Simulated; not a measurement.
**C on LuSe (111)**

Aim: for LuSe, cut and relax a (111) slab, then compare the adsorption sites of C.

Program: an electronic-structure code. Level of theory: DFT PBE, scalar-relativistic, plane waves, PAW. These are calculated values, not measurements.

2 further runs of the same task are left out: 2 set aside as unsound or not needed.

## 1. The structure to begin with

Symmetry: Fm-3m, No. 225, cubic system. The conventional cell has a = 5.639 Å, b = 5.639 Å, c = 5.639 Å, α = 90.00°, β = 90.00°, γ = 90.00°. Around Lu (site symmetry m-3m) lie 6 Se at 2.82 Å. Se (site symmetry m-3m) has 6 Lu at 2.82 Å in its first shell of neighbours.

Structure file:

```cif
data_structure
_symmetry_space_group_name_H-M 'P 1'
_symmetry_Int_Tables_number 1
_cell_length_a 3.9873
_cell_length_b 3.9873
_cell_length_c 3.9873
_cell_angle_alpha 60.000
_cell_angle_beta 60.000
_cell_angle_gamma 60.000
_cell_volume 44.82
loop_
_atom_site_label
_atom_site_type_symbol
_atom_site_fract_x
_atom_site_fract_y
_atom_site_fract_z
_atom_site_occupancy
Lu1 Lu 0.50000 0.50000 0.50000 1
Se1 Se 0.00000 0.00000 0.00000 1
```

This cell was relaxed beforehand with the same method: volume 22.41 Å³/atom, gap on the mesh none (metal).

## 2. The slab

Planes are indexed in the bulk's conventional cell (Fm-3m (No. 225)), a = 5.639 Å, b = 5.639 Å, c = 5.639 Å, α = 90.00°, β = 90.00°, γ = 90.00°.

A (111) slab, 8.1 Å thick as cut, with 17 Å of vacuum; its outer planes are Se (top) and Lu (bottom).

The slab as cut. Layers, bottom to top:

```
plane  atoms per cell  height over the lowest (Å)
    1              Lu                        0.00
    2              Se                        1.63
    3              Lu                        3.26
    4              Se                        4.88
    5              Lu                        6.51
    6              Se                        8.14
```

## 3. The clean surface, relaxed

Contents of input.yaml:

```yaml
crystal:
  lattice:
    - [3.9872914198, 0.0, 0.0]
    - [-1.9936457099, 3.4530956618, 0.0]
    - [0.0, 0.0, 25.1390245285]
  atoms:
    - { symbol: Lu, position: [0.3333333333, 0.6666666667, 0.3381197226] }
    - { symbol: Se, position: [0.6666666667, 0.3333333333, 0.4028718336] }
    - { symbol: Lu, position: [0.0, 0.0, 0.4676239445] }
    - { symbol: Se, position: [0.3333333333, 0.6666666667, 0.5323760555] }
    - { symbol: Lu, position: [0.6666666667, 0.3333333333, 0.5971281664] }
    - { symbol: Se, position: [0.0, 0.0, 0.6618802774] }
basis:
  ecutwfc: 420
kpoints:
  mp_grid: { grid: [9, 9, 1] }
hamiltonian:
  xc: pbe
scf:
  occupations: { method: gaussian, width: 0.1 }
output:
  forces: true
  eigenvalues: true
  write_density: true
  write_potential: true
  elf: true
  volumetric_format: npy
relax:
  adjacent_minimum: "off"
  f_tol: 0.03
  max_steps: 70
  constraints: [{ sites: [0, 1, 2] }]
efield:
  axis: 3
  dipole_correction: true
  ramp_width: 0.04
```

Run with:

```
> dft run input.yaml --threads 4 --pin off --max-ram 10240MiB --backend cpu --events-out ev --progress --plain --runs-dir out
```

Output:

```text
Warning: RAYON_NUM_THREADS=4 ignored (pool sized by the plan → 4); use --threads N
Engine: dft, aarch64-unknown-linux-gnu
Pseudopotentials: kind: paw
Pseudopotential: Lu, paw, valence charge 25, recommended cutoff 420 eV (normal), Lu.paw
Pseudopotential: Se, paw, valence charge 16, recommended cutoff 420 eV (normal), Se.paw
Functional definition: PBE
  parameter kappa = 0.804
  parameter beta = 0.06672455060314922
  exchange = pbe_x(kappa = kappa, mu = beta*pi^2/3)
  correlation = pbe_c(beta = beta)
Crystal: 6 atoms, lattice volume = 346.127 Å³
Basis set: ecut = 420 eV, 6829 PW (Γ), exchange–correlation on 54×54×360 points (8 copies of the dense FFT grid, shifted against one another)
Bands: 74, of which v1, the nominal top of the filled ones, is band 62 counted from 1 (61 counted from 0)
Symmetry: 6 space group operations
Space group: P3m1 (ITA 156), of the structure as read, at distance tolerance 7.0e-5 Å
k-points: 12 of 81 (time reversal used)
Non-local potential: Lu, projectors of the file, l = 0: 3, l = 1: 2, l = 2: 2, l = 3: 3
Non-local potential: Se, projectors of the file, l = 0: 2, l = 1: 2, l = 2: 3, l = 3: 1
PAW form: soft (Blöchl's): semilocal exchange-correlation on the pseudo side does not see the compensation charge
PAW one-centre angular grid: Lu, 590 points (default); XC on 64 Gauss nodes
PAW one-centre angular grid: Se, 590 points (default); XC on 64 Gauss nodes
Initial density: superposition of atomic densities (neutral atoms: chi_scale 0, normalization atom), corrected by the library's trained network
Initial wavefunctions: pseudopotential atomic-orbital guess
Functional: x = pbe(κ = 0.804, μ = 0.2195149727645171), c = pbe(β = 0.06672455060314922)
SCF iter   1: F=—  HF=-60612.180826 eV  |F-HF|=—  |Δ(HF+E_count)|=         —  Δρ=2.95e-3  dr2=1.03e0  ethr=1.77e-3  p=-0.177 e·Å  D=-9.25e-2 V/Å  ΔV_dip=2.33 eV  dr2_dipole=3.62e-1  V_vac-E_F(+/−)=6.03/3.70 eV  ⟨swp⟩=7.9  Hψ=3891  notcnv=0
efield: sawtooth ramp at fractional position 0.9800 (placed from the atoms, in the widest stretch of the axis that holds none; the zero of the levels goes with the place), width 0.0400; the density the first Hamiltonian is built on has a dipole p = -0.177 e·Å; the dipole correction subtracts the counter field D = -9.25e-2 V/Å, which shifts the + side's vacuum level by +2.33 eV against the − side's; the planar-averaged density in the ramp window peaks in size at 3.1e-5 e/Å³
preconditioner: auto → LDOS  [metal: Δε(μ)=0.036 eV  Ē_g=8.253 eV  σ=0.100 eV  W_gap=0.19  n_scr=84 (ndim 8)  ℏωp=16.6 eV  f_vac=0.549  D(μ)=2.11/eV (n_scr^D=8)  β→1.0]
SCF iter   2: F=—  HF=-60612.264274 eV  |F-HF|=—  |Δ(HF+E_count)|=   8.34e-2  Δρ=5.37e-3  dr2=2.78e0  ethr=8.38e-4  p=-0.122 e·Å  D=-6.39e-2 V/Å  ΔV_dip=1.61 eV  dr2_dipole=7.38e-1  V_vac-E_F(+/−)=5.65/4.05 eV  ⟨swp⟩=3.9  Hψ=1355  notcnv=0  defer=65  recentre
SCF iter   3: F=—  HF=-60612.129913 eV  |F-HF|=—  |Δ(HF+E_count)|=   1.34e-1  Δρ=1.37e-3  dr2=1.87e-1  ethr=8.38e-4  p=-0.151 e·Å  D=-7.87e-2 V/Å  ΔV_dip=1.98 eV  dr2_dipole=5.66e-2  V_vac-E_F(+/−)=5.77/3.79 eV  ⟨swp⟩=3.8  Hψ=1844  notcnv=0  defer=23
SCF iter   4: F=—  HF=-60612.120713 eV  |F-HF|=—  |Δ(HF+E_count)|=   9.20e-3  Δρ=3.47e-4  dr2=2.62e-3  ethr=1.52e-4  p=-0.141 e·Å  D=-7.39e-2 V/Å  ΔV_dip=1.86 eV  dr2_dipole=1.01e-3  V_vac-E_F(+/−)=5.72/3.86 eV  ⟨swp⟩=1.1  Hψ=1039  notcnv=0  defer=58
SCF iter   5: F=—  HF=-60612.120710 eV  |F-HF|=—  |Δ(HF+E_count)|=   2.68e-6  Δρ=1.95e-4  dr2=5.96e-4  ethr=2.13e-6  p=-0.138 e·Å  D=-7.22e-2 V/Å  ΔV_dip=1.82 eV  dr2_dipole=9.26e-5  V_vac-E_F(+/−)=5.69/3.88 eV  ⟨swp⟩=2.0  Hψ=1154  notcnv=0  defer=58
SCF iter   6: F=—  HF=-60612.120710 eV  |F-HF|=—  |Δ(HF+E_count)|=   5.70e-7  Δρ=9.30e-5  dr2=1.08e-4  ethr=4.85e-7  p=-0.138 e·Å  D=-7.21e-2 V/Å  ΔV_dip=1.81 eV  dr2_dipole=1.56e-6  V_vac-E_F(+/−)=5.68/3.87 eV  ⟨swp⟩=2.0  Hψ=1177  notcnv=0  defer=58
SCF iter   7: F=—  HF=-60612.120702 eV  |F-HF|=—  |Δ(HF+E_count)|=   7.37e-6  Δρ=5.56e-5  dr2=3.38e-5  ethr=8.80e-8  p=-0.139 e·Å  D=-7.25e-2 V/Å  ΔV_dip=1.82 eV  dr2_dipole=9.26e-6  V_vac-E_F(+/−)=5.69/3.87 eV  ⟨swp⟩=2.0  Hψ=1346  notcnv=0  defer=58
SCF iter   8: F=-60612.120683 eV  HF=-60612.120702 eV  |F-HF|=1.85e-5  |Δ(HF+E_count)|=   5.59e-7  Δρ=2.66e-5  dr2=1.29e-5  ethr=1.83e-8  p=-0.138 e·Å  D=-7.24e-2 V/Å  ΔV_dip=1.82 eV  dr2_dipole=7.50e-6  V_vac-E_F(+/−)=5.69/3.87 eV  ⟨swp⟩=20.9  Hψ=12280  notcnv=0
SCF 1 converged in 8 iterations: F = -60612.120683 eV  dr2 = 1.29e-5
relax step   1: F+E_penalty+E_count = -60612.12068326 eV  Δ(F+E_penalty+E_count) = +0.000e0 eV  max|allowed force component| = 2.316e0 eV/Å  Δτ_max = 0.0000 Å  (8 SCF iters, dr2 threshold 2.25e-5 eV, accepted)
[... 13 lines left out ...]
relax step   2: F+E_penalty+E_count = -60612.35649816 eV  Δ(F+E_penalty+E_count) = -2.358e-1 eV  max|allowed force component| = 5.171e-1 eV/Å  Δτ_max = 0.1948 Å  (7 SCF iters, dr2 threshold 1.00e-4 eV, accepted)
[... 11 lines left out ...]
relax step   3: F+E_penalty+E_count = -60612.40039253 eV  Δ(F+E_penalty+E_count) = -4.389e-2 eV  max|allowed force component| = 1.108e-1 eV/Å  Δτ_max = 0.1943 Å  (6 SCF iters, dr2 threshold 1.67e-5 eV, accepted)
[... 11 lines left out ...]
relax step   4: F+E_penalty+E_count = -60612.40186919 eV  Δ(F+E_penalty+E_count) = -1.477e-3 eV  max|allowed force component| = 5.781e-3 eV/Å  Δτ_max = 0.0166 Å  (7 SCF iters, accepted)
WARN: The input density's exchange-correlation potential varies sharply where the density is thin. Do not read a vacuum level from v_tot or v_xc, or from such a field of the output density. On a cell that repeats whose density bears no net charge and no dipole along the vacuum's axis use v_es (v_loc + v_h of the components); under efield.dipole_correction with no amplitude use v_es + v_field, which holds any external_charges[].barrier, or the levels of the report's work_function block, which leave it out; under a non-zero efield.amplitude the vacuum is tilted and has no level; on a cell that repeats and bears such a dipole with no correction it is tilted too, and efield.dipole_correction with no amplitude gives each side of its ramp a level where efield: is served; in a cell that repeats whose density bears a net charge (total_charge, or a fill off its count) it is curved and has none; of a slab under crystal.periodic whose density bears no net charge use v_es, which has a level on each side, short of where the two are joined; of another it falls or rises all the way out and has none; of a slab beside external_charges read slab_vacuum_level instead, which it has where they leave it neutral. The grid or the basis barely resolves most such structure, and the values can differ between equally converged runs; as a rule a tighter scf.convergence.dr2_threshold does not remove it. Where the density itself ripples (under the LDA too) a higher basis.ecutwfc lessens it. The files hold the spikes' plane waves up to the density's cutoff. Files: v_tot and the like, and their columns of v_z.tsv (output.write_potential); v_xc and the like, and their columns of v_comp_z.tsv (output.write_potential_components); where files of the output density stand in their place, no point of their own thin density is over the threshold below, and this is of outcome.potential() and, of a run that writes arrays (npy), the arrays of these names. Measured: with its Gaussian average of σ = 0.25 Å subtracted twice, the exchange-correlation potential is over 0.1 eV at 2 of the grid points where the equally averaged density (valence and model cores) is under 1e-3 e/Å³, and 0.113 eV at the most among them, at an averaged density of 1.2e-7 e/Å³. See output.write_potential in the manual, Limitations
SCF converged after 7 iterations
Free energy (F): -60612.401869 eV
Harris-Foulkes:  -60612.401869 eV  (|F-HF|=1.46e-8)
Internal energy: -60612.387050 eV  (E = F + TS)
E sigma→0 (E₀):  -60612.394460 eV
Entropy (-TS):   -0.014819 eV (-2.470 meV/atom)
Fermi energy:    3.396525 eV
Dipole field:    D = -0.035171 V/Å  (p = -0.067275 e·Å, saw-weighted, corrected)
Work function:   Φ+ = 4.7299 eV   Φ− = 3.8457 eV
Levels:          The Fermi level and band energies are counted from a zero that moves with the ramp; work functions are not
--- Per-component energies (eV) ---
  E_band       = -2313.759218
  E_kinetic    = 1611.282261
  E_local      = -178219.208158  (includes V_loc(G=0)·N_el)
  E_nonlocal   = -59.553454
  E_hartree    = 86853.070874
  E_xc         = -968.857950
  E_vxc        = -1071.752823  (∫ρ·V_xc dr)
  E_paw        = -27854.345328  (= ΣΔE_a)
  E_vpaw       = 1719.733838  (= ΣTr[D̂ρ^β])
  E_aug_tail   = -0.001636  (compensation charges beyond the density's cutoff)
  E_efield     = 0.001183  (sawtooth field / dipole correction)
  E_vefield    = -0.389815  (∫n·V_field dr)
  E_ewald      = 58025.225158
  E_smearing   = -0.014819  (= −TS)
  E_closure    = -0.000000  (closes the sum)
  Σ components = -60612.401869   (vs F -60612.401869, Δ=0.00e0)
--- Forces (eV/Å), atoms counted from 1 ---
  atom   1  Lu     0.00000000     0.00000000    -0.08834661
  atom   2  Se    -0.00000000     0.00000000     0.33412252
  atom   3  Lu    -0.00000000     0.00000000    -0.25230101
  atom   4  Se     0.00000000     0.00000000     0.00578076
  atom   5  Lu     0.00000000     0.00000000     0.00077558
  atom   6  Se     0.00000000     0.00000000    -0.00008468
  max |Σ_I F_I| component: 5.34e-5 eV/Å
--- Band table (eV; the first three rows and the last of 12) ---
  k-point 0: bands = ["-54.1577", "-54.0276", "-53.8347", "-45.8074", "-45.8074", "-45.7963", "-45.7945", "-45.7945", "-45.6054", "-45.6054", "-45.5976", "-45.5976", "-45.5965", "-44.1187", "-44.1187", "-44.1179", "-44.1055", "-44.1055", "-24.9530", "-24.7603", "-24.7167", "-24.7167", "-24.7014", "-24.7014", "-24.6029", "-24.4733", "-24.4733", "-11.8298", "-11.2728", "-9.7933", "-3.4208", "-2.9308", "-2.9308", "-2.9202", "-2.8840", "-2.8840", "-2.8828", "-2.8331", "-2.8331", "-2.8220", "-2.8179", "-2.7873", "-2.7766", "-2.7766", "-2.7649", "-2.6092", "-2.6092", "-2.5787", "-2.5676", "-2.5676", "-2.5644", "-2.5287", "-1.6212", "-0.9953", "-0.9953", "-0.1161", "-0.1161", "0.3797", "1.2246", "1.2246", "2.1699", "3.5653", "3.9521", "3.9521", "4.0772", "4.8287", "4.8287", "4.9263", "5.0737", "5.0737", "5.5255", "5.7823", "5.7823", "6.3413"]
[... 3 lines left out ...]
--- Relaxed structure (4 steps of the walk, 4 accepted, 0 SCFs on fresh bases) ---
  F+E_penalty+E_count = -60612.40186919 eV   max|allowed force component| = 5.781e-3 eV/Å
  atoms:
    - { symbol: Lu, position: [0.3333333333333333, 0.6666666666666666, 0.33811972259999995] }
    - { symbol: Se, position: [0.6666666666666666, 0.3333333333333333, 0.40287183359999995] }
    - { symbol: Lu, position: [0.0, 0.0, 0.46762394449999994] }
    - { symbol: Se, position: [0.3333333333333333, 0.6666666666666666, 0.5357534261929091] }
    - { symbol: Lu, position: [0.6666666666666666, 0.3333333333333333, 0.6097021517061488] }
    - { symbol: Se, position: [-3.2201140099504477e-34, 0.0, 0.6657676914129876] }
```

It took 39 s on 4 threads of Arm Neoverse V2, shared host; peak memory 0.97 GiB.

Relaxation path:

```csv
step,energy from step 1 (eV/cell),largest force component (eV/Å)
1,0.0000,2.3163
2,-0.2358,0.5171
3,-0.2797,0.1108
4,-0.2812,0.0058
```

Step 1 is the start.

A dipole layer in the vacuum cancels the field that periodic copies would set up if the slab's two faces differ.

Atoms 1, 2, 3 (counted from 1; the input counts from 0) are held at their places.

From the log: work function 4.73 eV (top face), 3.85 eV (bottom face); dipole along +c -0.067 e·Å per cell.

Plane-averaged electrostatic potential energy of an electron across the slab, counted from the Fermi level:

(z (Å), V (eV)): (2.51, 3.85), (2.79, 3.85), (3.35, 3.85), (3.63, 3.84), (4.19, 3.84), (4.47, 3.84), (5.03, 3.81), (5.31, 3.79), (5.87, 3.65), (6.15, 3.50), (6.70, 2.79), (6.98, 2.06), (7.54, -1.13), (7.82, -4.87), (8.38, -12.59), (8.66, -12.54), (9.22, -6.46), (9.50, -5.38), (9.78, -4.88), (10.33, -4.68), (10.61, -5.16), (11.17, -7.97), (11.45, -11.59), (12.01, -12.09), (12.29, -8.41), (12.85, -4.83), (13.13, -4.52), (13.69, -4.21), (13.97, -4.28), (14.52, -4.59), (14.80, -8.22), (15.36, -13.15), (15.64, -11.31), (15.92, -8.54), (16.48, -4.30), (16.76, -3.12), (17.32, -0.84), (17.60, 1.62), (18.16, 4.19), (18.44, 4.50), (18.99, 4.69), (19.27, 4.71), (19.83, 4.73), (20.11, 4.73), (20.67, 4.73), (20.95, 4.73), (21.51, 4.73), (21.79, 4.73), (22.35, 4.73), (22.63, 4.73)

Density in a lattice plane of the grid's cell (edges 3.99 and 25.14 Å, at 0.000 of the third edge), which holds Lu and Se.

Ten even steps from ' ' (0.00 e/Å³) to '@' (16.13 e/Å³):
```
            
            
            
            
            
            
##          
            
            
..          
@@..      ..
            
            
            
            
            
            
            
            
            
```
Columns run along the first of these edges and rows up along the second, over one cell in 6 and 20 even steps from the bottom left corner. Atoms in the plane (fractional): Lu at (0.00, 0.47), Se at (1.00, 0.67).

ELF in the same plane.

Ten even steps from ' ' (0.00) to '@' (0.86):
```
            
            
            
            
==--      --
@@@@**  **@@
--%%**  **%%
++--  ..  --
  ::##%%##::
##::::**::::
@@##..==..##
..::##%%##::
++--......--
@@##::..::##
**++--::--++
            
            
            
            
            
```
Columns run along the first of these edges and rows up along the second, over one cell in 6 and 20 even steps from the bottom left corner. Atoms in the plane (fractional): Lu at (0.00, 0.47), Se at (1.00, 0.67).

Both are smooth fields of the valence electrons: close to the nuclei they are not physical.

The highest ELF values outside the cores: 0.85 beside Se, off the lines to its neighbours, 1.0 Å from Se; 0.83 between the atoms, 2.6 Å from Lu; 0.80 in the shell around Se, 0.9 Å from Se.

[end of part 1 of 4]
